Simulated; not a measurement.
# SrZn3: one candidate structure

Where does SrZn3 go from the start given, Cu3Au (L1_2) type (Pm-3m, No. 221)?

Computed with an electronic-structure code (DFT PBE, scalar-relativistic, plane waves, PAW, unless a step's input says otherwise).

**1. The system as given**

Symmetry: Pm-3m, No. 221, cubic system. The conventional cell has a = 4.181 Å, b = 4.181 Å, c = 4.181 Å, α = 90.00°, β = 90.00°, γ = 90.00°. Around Sr (site symmetry m-3m) lie 12 Zn at 2.96 Å. Zn (site symmetry 4/mmm) has 4 Sr at 2.96 Å and 8 Zn at 2.96 Å as nearest neighbours.

As a file:

```
Sr Zn
1.0
     4.18149    0.00000    0.00000
     0.00000    4.18149    0.00000
     0.00000    0.00000    4.18149
Sr Zn
1 3
Cartesian
  0.0000 0.0000 0.0000
  0.0000 2.0907 2.0907
  2.0907 0.0000 2.0907
  2.0907 2.0907 0.0000
```

**2. A first look at the start**

Input file input.yaml:

```yaml
crystal:
  lattice:
    - [4.1814855395, 0.0, 0.0]
    - [0.0, 4.1814855395, 0.0]
    - [0.0, 0.0, 4.1814855395]
  atoms:
    - { symbol: Sr, position: [0.0, 0.0, 0.0] }
    - { symbol: Zn, position: [0.0, 0.5, 0.5] }
    - { symbol: Zn, position: [0.5, 0.0, 0.5] }
    - { symbol: Zn, position: [0.5, 0.5, 0.0] }
basis:
  ecutwfc: 420
kpoints:
  mp_grid: { grid: [4, 4, 4] }
hamiltonian:
  xc: pbe
scf:
  occupations: { method: gaussian, width: 0.1 }
  lower_state_search: "off"
output:
  forces: true
  stress: true
  eigenvalues: true
```

The run is started by

```console
> dft run input.yaml --threads 1 --pin off --max-ram 2560MiB --backend cpu --events-out ev --progress --plain --runs-dir out
```

Log, cut to the lines that bear on the results:

```text
[...]
SCF converged after 7 iterations
Free energy (F): -13500.439614 eV
[...]
E sigma→0 (E₀):  -13500.429244 eV
Entropy (-TS):   -0.020739 eV (-5.185 meV/atom)
Fermi energy:    10.967357 eV
[...]
--- Forces (eV/Å), atoms counted from 1 ---
  atom   1  Sr    -0.00000000     0.00000000    -0.00000000
  atom   2  Zn     0.00000000    -0.00000000     0.00000000
  atom   3  Zn     0.00000000    -0.00000000     0.00000000
  atom   4  Zn     0.00000000     0.00000000     0.00000000
[...]
--- Stress (GPa, compression-positive) ---
       14.956940       0.000000       0.000000
        0.000000      14.956940       0.000000
        0.000000      -0.000000      14.956940
  P = ⅓ Tr σ = 14.9569 GPa (149.569 kbar)
--- Band table (eV; the first three rows and the last of 10) ---
  k-point 0: bands = ["-23.6252", "-5.8379", "-5.8379", "-5.8379", "2.4566", "3.1330", "3.1330", "3.1423", "3.1423", "3.1423", "3.1949", "3.5754", "3.5754", "3.5754", "3.8224", "3.8224", "3.8919", "4.0028", "4.0028", "4.0028", "9.9272", "9.9272", "11.3281", "11.3281", "11.3281", [...]
[...]
```

Wall time 0.9 s (1 thread of Intel Xeon 6975P-C (Granite Rapids), shared host); peak memory 0.37 GiB.

The probe gives pressure 15.0 GPa, largest force 0.00 eV/Å, gap on this mesh none (metal). Stress or forces are large, so a loose relaxation on a coarse mesh comes first.

**3. Rough relaxation on the coarse mesh**

input.yaml, as its differences from that of step 2:

```diff
@@ -23 +23,6 @@
   eigenvalues: true
+relax:
+  adjacent_minimum: "off"
+  f_tol: 0.04
+  max_steps: 70
+  cell: { stress_tol: 0.4 }
```

The run is started by

```console
> dft run input.yaml --threads 1 --pin off --max-ram 2560MiB --backend cpu --events-out ev --progress --plain --runs-dir out
```

Log:

```text
Warning: RAYON_NUM_THREADS=1 ignored (pool sized by the plan → 1); use --threads N
Engine: dft, x86_64-unknown-linux-gnu
Pseudopotentials: kind: paw
Pseudopotential: Sr, paw, valence charge 10, recommended cutoff 420 eV (normal), Sr.paw
Pseudopotential: Zn, paw, valence charge 12, recommended cutoff 420 eV (normal), Zn.paw
Functional definition: PBE
  parameter kappa = 0.804
  parameter beta = 0.06672455060314922
  exchange = pbe_x(kappa = kappa, mu = beta*pi^2/3)
  correlation = pbe_c(beta = beta)
Crystal: 4 atoms, lattice volume = 73.113 Å³
Basis set: ecut = 420 eV, 1365 PW (Γ), exchange–correlation on 60×60×60 points (8 copies of the dense FFT grid, shifted against one another)
Bands: 28, of which v1, the nominal top of the filled ones, is band 23 counted from 1 (22 counted from 0)
Symmetry: 48 space group operations
Space group: Pm-3m (ITA 221), of the structure as read, at distance tolerance 4.2e-5 Å
k-points: 10 of 64
Non-local potential: Sr, projectors of the file, l = 0: 3, l = 1: 2, l = 2: 2
Non-local potential: Zn, projectors of the file, l = 0: 2, l = 1: 2, l = 2: 3, l = 3: 1
PAW form: soft (Blöchl's): semilocal exchange-correlation on the pseudo side does not see the compensation charge
PAW one-centre angular grid: Sr, 110 points (default); XC on 64 Gauss nodes
PAW one-centre angular grid: Zn, 590 points (default); XC on 64 Gauss nodes
Initial density: superposition of atomic densities (neutral atoms: chi_scale 0, normalization atom), corrected by the library's trained network
Initial wavefunctions: pseudopotential atomic-orbital guess
Functional: x = pbe(κ = 0.804, μ = 0.2195149727645171), c = pbe(β = 0.06672455060314922)
SCF iter   1: F=—  HF=-13500.438879 eV  |F-HF|=—  |Δ(HF+E_count)|=         —  Δρ=2.44e-3  dr2=4.98e-3  ethr=1.77e-3  ⟨swp⟩=8.8  Hψ=1537  notcnv=0
preconditioner: auto → Resta (q_TF=auto, 2.526 Å⁻¹)  ε∞=8.2  [insulator: Δε(μ)=0.245 eV  Ē_g=10.705 eV  σ=0.100 eV  W_gap=0.53  n_scr=18 (ndim 8)  ℏωp=28.8 eV  f_vac=0.000  D(μ)=4.07/eV (n_scr^D=32)  ε∞_Penn≈8.2]
SCF iter   2: F=—  HF=-13500.439626 eV  |F-HF|=—  |Δ(HF+E_count)|=   7.47e-4  Δρ=1.47e-3  dr2=2.17e-3  ethr=1.08e-5  ⟨swp⟩=2.3  Hψ=549  notcnv=0
SCF iter   3: F=—  HF=-13500.440042 eV  |F-HF|=—  |Δ(HF+E_count)|=   4.17e-4  Δρ=1.41e-3  dr2=8.39e-4  ethr=4.72e-6  ⟨swp⟩=2.0  Hψ=470  notcnv=0  defer=1
SCF iter   4: F=—  HF=-13500.439612 eV  |F-HF|=—  |Δ(HF+E_count)|=   4.30e-4  Δρ=1.92e-4  dr2=4.52e-5  ethr=1.82e-6  ⟨swp⟩=2.0  Hψ=440  notcnv=0  defer=1
SCF iter   5: F=—  HF=-13500.439613 eV  |F-HF|=—  |Δ(HF+E_count)|=   8.65e-7  Δρ=7.34e-5  dr2=4.36e-6  ethr=9.83e-8  ⟨swp⟩=2.0  Hψ=350  notcnv=0  defer=1
SCF iter   6: F=—  HF=-13500.439614 eV  |F-HF|=—  |Δ(HF+E_count)|=   8.40e-7  Δρ=1.15e-5  dr2=1.18e-7  ethr=9.48e-9  ⟨swp⟩=2.1  Hψ=408  notcnv=0  defer=1
SCF iter   7: F=-13500.439614 eV  HF=-13500.439614 eV  |F-HF|=5.66e-9  |Δ(HF+E_count)|=   1.65e-8  Δρ=3.72e-6  dr2=1.09e-8  ethr=2.17e-10  ⟨swp⟩=7.4  Hψ=1403  notcnv=0
SCF 1 converged in 7 iterations: F = -13500.439614 eV  dr2 = 1.09e-8
relax step   1: F+E_penalty+E_count = -13500.43961389 eV  Δ(F+E_penalty+E_count) = +0.000e0 eV  max|allowed force component| = 2.656e-29 eV/Å  Δτ_max = 0.0000 Å  P = +14.957 GPa  Ω = 73.113 Å³  (7 SCF iters, dr2 threshold 1.00e-7 eV, accepted)
Crystal: 4 atoms, lattice volume = 84.335 Å³
Basis set: ecut = 420 eV, 1647 PW (Γ), exchange–correlation on 60×60×60 points (8 copies of the dense FFT grid, shifted against one another)
Initial density: handed on by an earlier stage of this run
Initial wavefunctions: those handed on with the density
iter 1 solved again at ethr=5.05e-4 eV; its pass at ethr=3.10e-3 eV (dr2=2.32e-1 eV) is discarded
SCF iter   1: F=—  HF=-13501.173076 eV  |F-HF|=—  |Δ(HF+E_count)|=         —  Δρ=1.43e-2  dr2=2.38e-1  ethr=5.05e-4  ⟨swp⟩=1.0  Hψ=1706  notcnv=0
preconditioner: auto → Kerker (q_TF=auto, 2.466 Å⁻¹)  [metal: Δε(μ)=0.066 eV  Ē_g=10.605 eV  σ=0.100 eV  W_gap=0.34  n_scr=18 (ndim 8)  ℏωp=26.8 eV  f_vac=0.000  D(μ)=3.04/eV (n_scr^D=26)]
SCF iter   2: F=—  HF=-13501.119992 eV  |F-HF|=—  |Δ(HF+E_count)|=   5.31e-2  Δρ=4.52e-3  dr2=5.30e-2  ethr=5.05e-4  ⟨swp⟩=2.5  Hψ=526  notcnv=0
preconditioner: auto → Resta (q_TF=auto, 2.466 Å⁻¹)  ε∞=7.6  [insulator: Δε(μ)=0.179 eV  Ē_g=10.415 eV  σ=0.100 eV  W_gap=0.52  n_scr=18 (ndim 8)  ℏωp=26.8 eV  f_vac=0.000  D(μ)=3.23/eV (n_scr^D=26)  ε∞_Penn≈7.6]
SCF iter   3: F=—  HF=-13501.099842 eV  |F-HF|=—  |Δ(HF+E_count)|=   2.02e-2  Δρ=3.45e-3  dr2=2.34e-2  ethr=1.15e-4  ⟨swp⟩=2.1  Hψ=521  notcnv=0
SCF iter   4: F=—  HF=-13501.092376 eV  |F-HF|=—  |Δ(HF+E_count)|=   7.47e-3  Δρ=1.28e-3  dr2=6.67e-4  ethr=5.08e-5  ⟨swp⟩=2.0  Hψ=468  notcnv=0
SCF iter   5: F=—  HF=-13501.092656 eV  |F-HF|=—  |Δ(HF+E_count)|=   2.80e-4  Δρ=1.66e-4  dr2=6.00e-5  ethr=1.45e-6  ⟨swp⟩=2.0  Hψ=468  notcnv=0
SCF iter   6: F=—  HF=-13501.092642 eV  |F-HF|=—  |Δ(HF+E_count)|=   1.38e-5  Δρ=4.86e-5  dr2=1.22e-6  ethr=1.31e-7  ⟨swp⟩=2.0  Hψ=510  notcnv=0
SCF iter   7: F=-13501.092642 eV  HF=-13501.092643 eV  |F-HF|=6.18e-8  |Δ(HF+E_count)|=   7.43e-7  Δρ=1.35e-5  dr2=1.70e-7  ethr=8.70e-10  ⟨swp⟩=10.2  Hψ=1645  notcnv=0
SCF 2 converged in 7 iterations: F = -13501.092642 eV  dr2 = 1.70e-7
relax step   2: F+E_penalty+E_count = -13501.09264246 eV  Δ(F+E_penalty+E_count) = -6.530e-1 eV  max|allowed force component| = 5.062e-30 eV/Å  Δτ_max = 0.0000 Å  P = +4.891 GPa  Ω = 84.335 Å³  energy of the carried Pulay correction = -3.575e-3 eV  (7 SCF iters, dr2 threshold 4.00e-7 eV, accepted)
Crystal: 4 atoms, lattice volume = 91.114 Å³
Basis set: ecut = 420 eV, 1791 PW (Γ), exchange–correlation on 60×60×60 points (8 copies of the dense FFT grid, shifted against one another)
iter 1 solved again at ethr=1.24e-4 eV; its pass at ethr=3.10e-3 eV (dr2=5.69e-2 eV) is discarded
SCF iter   1: F=—  HF=-13501.236110 eV  |F-HF|=—  |Δ(HF+E_count)|=         —  Δρ=6.47e-3  dr2=5.78e-2  ethr=1.24e-4  ⟨swp⟩=1.0  Hψ=1698  notcnv=0
preconditioner: auto → Kerker (q_TF=auto, 2.435 Å⁻¹)  [metal: Δε(μ)=0.043 eV  Ē_g=10.278 eV  σ=0.100 eV  W_gap=0.24  n_scr=26 (ndim 8)  ℏωp=25.8 eV  f_vac=0.000  D(μ)=3.09/eV (n_scr^D=26)]
SCF iter   2: F=—  HF=-13501.223675 eV  |F-HF|=—  |Δ(HF+E_count)|=   1.24e-2  Δρ=2.22e-3  dr2=1.53e-2  ethr=1.24e-4  ⟨swp⟩=2.0  Hψ=440  notcnv=0
SCF iter   3: F=—  HF=-13501.219100 eV  |F-HF|=—  |Δ(HF+E_count)|=   4.58e-3  Δρ=1.84e-3  dr2=7.71e-3  ethr=3.33e-5  ⟨swp⟩=2.0  Hψ=510  notcnv=0
SCF iter   4: F=—  HF=-13501.216587 eV  |F-HF|=—  |Δ(HF+E_count)|=   2.51e-3  Δρ=6.87e-4  dr2=3.48e-4  ethr=1.68e-5  ⟨swp⟩=2.0  Hψ=466  notcnv=0
SCF iter   5: F=—  HF=-13501.216629 eV  |F-HF|=—  |Δ(HF+E_count)|=   4.20e-5  Δρ=1.00e-4  dr2=2.02e-5  ethr=7.56e-7  ⟨swp⟩=2.7  Hψ=516  notcnv=0
SCF iter   6: F=—  HF=-13501.216629 eV  |F-HF|=—  |Δ(HF+E_count)|=   3.38e-7  Δρ=5.16e-5  dr2=1.42e-6  ethr=4.39e-8  ⟨swp⟩=2.0  Hψ=498  notcnv=0
SCF iter   7: F=-13501.216629 eV  HF=-13501.216629 eV  |F-HF|=6.02e-9  |Δ(HF+E_count)|=   2.35e-7  Δρ=9.93e-6  dr2=1.11e-7  ethr=8.70e-10  ⟨swp⟩=9.1  Hψ=1573  notcnv=0
SCF 3 converged in 7 iterations: F = -13501.216629 eV  dr2 = 1.11e-7
relax step   3: F+E_penalty+E_count = -13501.21662917 eV  Δ(F+E_penalty+E_count) = -1.240e-1 eV  max|allowed force component| = 5.826e-30 eV/Å  Δτ_max = 0.0000 Å  P = +1.277 GPa  Ω = 91.114 Å³  energy of the carried Pulay correction = -5.499e-3 eV  (7 SCF iters, dr2 threshold 4.00e-7 eV, accepted)
Crystal: 4 atoms, lattice volume = 93.777 Å³
Basis set: ecut = 420 eV, 1839 PW (Γ), exchange–correlation on 60×60×60 points (8 copies of the dense FFT grid, shifted against one another)
iter 1 solved again at ethr=1.39e-5 eV; its pass at ethr=3.10e-3 eV (dr2=6.40e-3 eV) is discarded
SCF iter   1: F=—  HF=-13501.230088 eV  |F-HF|=—  |Δ(HF+E_count)|=         —  Δρ=2.19e-3  dr2=7.16e-3  ethr=1.39e-5  ⟨swp⟩=1.8  Hψ=1484  notcnv=0
preconditioner: auto → Resta (q_TF=auto, 2.423 Å⁻¹)  ε∞=7.3  [insulator: Δε(μ)=0.106 eV  Ē_g=10.123 eV  σ=0.100 eV  W_gap=0.54  n_scr=26 (ndim 8)  ℏωp=25.4 eV  f_vac=0.000  D(μ)=2.51/eV (n_scr^D=18)  ε∞_Penn≈7.3]
SCF iter   2: F=—  HF=-13501.228362 eV  |F-HF|=—  |Δ(HF+E_count)|=   1.73e-3  Δρ=6.63e-4  dr2=1.31e-3  ethr=1.39e-5  ⟨swp⟩=2.0  Hψ=461  notcnv=0
SCF iter   3: F=—  HF=-13501.227831 eV  |F-HF|=—  |Δ(HF+E_count)|=   5.30e-4  Δρ=5.74e-4  dr2=5.71e-4  ethr=2.85e-6  ⟨swp⟩=2.0  Hψ=470  notcnv=0
SCF iter   4: F=—  HF=-13501.227630 eV  |F-HF|=—  |Δ(HF+E_count)|=   2.01e-4  Δρ=1.72e-4  dr2=1.66e-5  ethr=1.24e-6  ⟨swp⟩=2.0  Hψ=472  notcnv=0
SCF iter   5: F=—  HF=-13501.227673 eV  |F-HF|=—  |Δ(HF+E_count)|=   4.30e-5  Δρ=2.07e-5  dr2=6.00e-7  ethr=3.60e-8  ⟨swp⟩=2.1  Hψ=485  notcnv=0
SCF iter   6: F=-13501.227673 eV  HF=-13501.227673 eV  |F-HF|=7.37e-9  |Δ(HF+E_count)|=   5.45e-8  Δρ=7.59e-6  dr2=5.67e-8  ethr=8.70e-10  ⟨swp⟩=7.9  Hψ=1499  notcnv=0
SCF 4 converged in 6 iterations: F = -13501.227673 eV  dr2 = 5.67e-8
relax step   4: F+E_penalty+E_count = -13501.22767313 eV  Δ(F+E_penalty+E_count) = -1.104e-2 eV  max|allowed force component| = 3.887e-30 eV/Å  Δτ_max = 0.0000 Å  P = +0.160 GPa  Ω = 93.777 Å³  energy of the carried Pulay correction = -6.213e-3 eV  (6 SCF iters, dr2 threshold 4.00e-7 eV, accepted)
Basis set: ecut = 420 eV, 1839 PW (Γ), exchange–correlation on 64×64×64 points (8 copies of the dense FFT grid, shifted against one another)
Initial wavefunctions: pseudopotential atomic-orbital guess (no wavefunctions were taken with the density)
iter 1 solved again at ethr=4.82e-6 eV; its pass at ethr=3.10e-3 eV (dr2=2.22e-3 eV) is discarded
SCF iter   1: F=—  HF=-13501.213290 eV  |F-HF|=—  |Δ(HF+E_count)|=         —  Δρ=2.14e-3  dr2=1.19e-4  ethr=4.82e-6  ⟨swp⟩=3.3  Hψ=2091  notcnv=0
preconditioner: auto → Resta (q_TF=auto, 2.423 Å⁻¹)  ε∞=7.4  [insulator: Δε(μ)=0.136 eV  Ē_g=10.076 eV  σ=0.100 eV  W_gap=0.65  n_scr=26 (ndim 8)  ℏωp=25.4 eV  f_vac=0.000  D(μ)=2.16/eV (n_scr^D=18)  ε∞_Penn≈7.4]
SCF iter   2: F=—  HF=-13501.231778 eV  |F-HF|=—  |Δ(HF+E_count)|=   1.85e-2  Δρ=1.09e-3  dr2=3.96e-5  ethr=2.58e-7  ⟨swp⟩=2.0  Hψ=471  notcnv=0
SCF iter   3: F=—  HF=-13501.236698 eV  |F-HF|=—  |Δ(HF+E_count)|=   4.92e-3  Δρ=4.78e-4  dr2=6.06e-6  ethr=8.62e-8  ⟨swp⟩=2.0  Hψ=471  notcnv=0
SCF iter   4: F=—  HF=-13501.237866 eV  |F-HF|=—  |Δ(HF+E_count)|=   1.17e-3  Δρ=2.76e-5  dr2=3.89e-7  ethr=1.32e-8  ⟨swp⟩=2.0  Hψ=471  notcnv=0
SCF iter   5: F=—  HF=-13501.237875 eV  |F-HF|=—  |Δ(HF+E_count)|=   8.38e-6  Δρ=5.99e-6  dr2=6.24e-8  ethr=8.45e-10  ⟨swp⟩=2.7  Hψ=492  notcnv=0
SCF iter   6: F=—  HF=-13501.237875 eV  |F-HF|=—  |Δ(HF+E_count)|=   1.66e-8  Δρ=3.07e-6  dr2=1.10e-8  ethr=1.36e-10  ⟨swp⟩=2.2  Hψ=458  notcnv=0
SCF iter   7: F=-13501.237875 eV  HF=-13501.237875 eV  |F-HF|=2.84e-10  |Δ(HF+E_count)|=   1.03e-8  Δρ=1.11e-6  dr2=2.26e-9  ethr=5.57e-12  ⟨swp⟩=5.2  Hψ=1104  notcnv=0
SCF 5 converged in 7 iterations: F = -13501.237875 eV  dr2 = 2.26e-9
relax step   5: F+E_penalty+E_count = -13501.23787453 eV  Δ(F+E_penalty+E_count) = -1.020e-2 eV  max|allowed force component| = 6.348e-30 eV/Å  Δτ_max = 0.0000 Å  P = +0.338 GPa  Ω = 93.777 Å³  stress off target by 3.38e-1 GPa  SCF on the basis re-selected at this cell (its energy is not comparable with the rows above)  (7 SCF iters)
basis re-selected at this cell: Δ(F+E_penalty+E_count) = -1.020e-2 eV, ΔP = +0.178 GPa vs the last step (what re-selecting the basis moved, of the pressure what is left beyond the Pulay correction that the steps carried, after the strain that the cell walked since its last selection, with what the two solves' SCF thresholds leave and, on support functions, any second-order correction that the steps lacked; it is no measure of the basis error at this ecutwfc). The dense FFT grid was sized anew with the basis: this SCF ran on 32×32×32 points, the steps before it on 30×30×30, so part of this shift can come from that change (see relax.cell in the input reference). This SCF's stress stands 3.38e-1 GPa from its target on what of the cell is left free (relax.cell.stress_tol is 4.00e-1 GPa) and its largest allowed force component is 6.35e-30 eV/Å (relax.f_tol is 4.00e-2 eV/Å): within both
SCF converged after 7 iterations
Free energy (F): -13501.237875 eV
Harris-Foulkes:  -13501.237875 eV  (|F-HF|=2.84e-10)
Internal energy: -13501.226877 eV  (E = F + TS)
E sigma→0 (E₀):  -13501.232376 eV
Entropy (-TS):   -0.010997 eV (-2.749 meV/atom)
Fermi energy:    7.988919 eV
--- Per-component energies (eV) ---
  E_band       = -43.854863
  E_kinetic    = 636.245553
  E_local      = -5948.390466  (includes V_loc(G=0)·N_el)
  E_nonlocal   = 2036.123160
  E_hartree    = 2383.402072
  E_xc         = -583.433335
  E_vxc        = -315.400126  (∫ρ·V_xc dr)
  E_paw        = -8170.847672  (= ΣΔE_a)
  E_vpaw       = -1219.237923  (= ΣTr[D̂ρ^β])
  E_aug_tail   = -0.001144  (compensation charges beyond the density's cutoff)
  E_ewald      = -3854.325044
  E_smearing   = -0.010997  (= −TS)
  E_closure    = 0.000000  (closes the sum)
  Σ components = -13501.237875   (vs F -13501.237875, Δ=0.00e0)
--- Forces (eV/Å), atoms counted from 1 ---
  atom   1  Sr    -0.00000000    -0.00000000    -0.00000000
  atom   2  Zn    -0.00000000     0.00000000     0.00000000
  atom   3  Zn     0.00000000    -0.00000000    -0.00000000
  atom   4  Zn     0.00000000     0.00000000    -0.00000000
  max |Σ_I F_I| component: 1.52e-29 eV/Å
--- Stress (GPa, compression-positive) ---
        0.337845      -0.000000      -0.000000
       -0.000000       0.337845       0.000000
       -0.000000       0.000000       0.337845
  P = ⅓ Tr σ = 0.3378 GPa (3.378 kbar)
--- Band table (eV; the first three rows and the last of 10) ---
  k-point 0: bands = ["-27.1870", "-9.2737", "-9.2737", "-9.2737", "0.5595", "0.6305", "0.6305", "0.6305", "0.6569", "0.6569", "0.7282", "0.8822", "0.8822", "0.8822", "1.0251", "1.0251", "1.0758", "1.1394", "1.1394", "1.1394", "6.7562", "6.7562", "8.3022", "8.3022", "8.3022", "12.1779", "12.1779", "12.1779"]
  k-point 1: bands = ["-27.1856", "-9.3245", "-9.2714", "-9.2714", "0.6552", "0.6650", "0.6917", "0.6917", "0.6951", "0.7236", "0.8596", "0.8956", "0.8956", "0.9655", "1.0236", "1.0421", "1.0593", "1.0593", "1.1395", "1.2250", "4.9164", "7.1341", "8.3096", "8.3096", "9.6582", "10.4541", "11.2848", "11.2848"]
  k-point 2: bands = ["-27.1842", "-9.3742", "-9.2691", "-9.2691", "0.6873", "0.7309", "0.7613", "0.8152", "0.8152", "0.8183", "0.8296", "0.8806", "0.8806", "0.8955", "0.9461", "0.9461", "0.9698", "1.0331", "1.1395", "2.4929", "2.9416", "8.2202", "8.2589", "8.2589", "8.4600", "11.1245", "11.1245", "11.7613"]
  k-point 9: bands = ["-27.1792", "-9.3378", "-9.3378", "-9.3378", "0.6474", "0.6570", "0.6570", "0.6570", "0.7942", "0.7942", "0.7942", "0.9215", "0.9215", "0.9335", "0.9335", "0.9335", "1.0977", "1.0977", "1.0977", "4.9096", "4.9096", "4.9096", "6.1861", "7.4752", "7.4752", "7.4752", "12.1127", "13.4048"]
--- Relaxed structure (4 steps of the walk, 4 accepted, 1 SCFs on fresh bases) ---
  F+E_penalty+E_count = -13501.23787453 eV   max|allowed force component| = 6.348e-30 eV/Å   (the final SCF, on the basis selected at the relaxed cell)
  cell:  # Å, volume = 93.7767 Å³
    - [4.543232472734742, -2.0864241064195053e-33, -2.6963019221421302e-33]
    - [-1.829633447167874e-33, 4.543232472734742, 0.0]
    - [-1.6691392851356043e-33, 0.0, 4.543232472734742]
  atoms:
    - { symbol: Sr, position: [5.901246621416463e-35, 1.3433732146296838e-35, -4.7977614808993485e-37] }
    - { symbol: Zn, position: [-5.229560014095314e-35, 0.5, 0.5] }
    - { symbol: Zn, position: [0.5, 9.595522961663343e-36, 0.5] }
    - { symbol: Zn, position: [0.5, 0.5, -2.398880740409079e-36] }
```

Wall time 4.9 s (1 thread of Intel Xeon 6975P-C (Granite Rapids), shared host); peak memory 0.4 GiB.

The steps of the relaxation:

| step | E - E(step 1) (eV/cell) | largest force component (eV/Å) | pressure (GPa) | volume (Å³) |
| --- | --- | --- | --- | --- |
| 1 | 0.0000 | 0.0000 | 14.96 | 73.11 |
| 2 | -0.6530 | 0.0000 | 4.89 | 84.33 |
| 3 | -0.7770 | 0.0000 | 1.28 | 91.11 |
| 4 | -0.7881 | 0.0000 | 0.16 | 93.78 |
| 5 | -0.7983 | 0.0000 | 0.34 | 93.78 |

Step 1 is the start. Step 5 repeats the geometry before it on a plane-wave basis chosen anew for that cell, so its energy need not be comparable with the rows above.

|  | before | after | change |
| --- | --- | --- | --- |
| a (Å) | 4.181 | 4.543 | +8.7 % |
| b (Å) | 4.181 | 4.543 | +8.7 % |
| c (Å) | 4.181 | 4.543 | +8.7 % |
| volume (Å³/atom) | 18.28 | 23.44 | +28.3 % |
| shortest distance (Å) | 2.957 | 3.213 | +8.7 % |
| space group (0.01 Å) | Pm-3m | Pm-3m | same |

Forces and stress were held to the start's 48 operations: a distortion of lower symmetry was not tested.

[end of part 1 of 2]
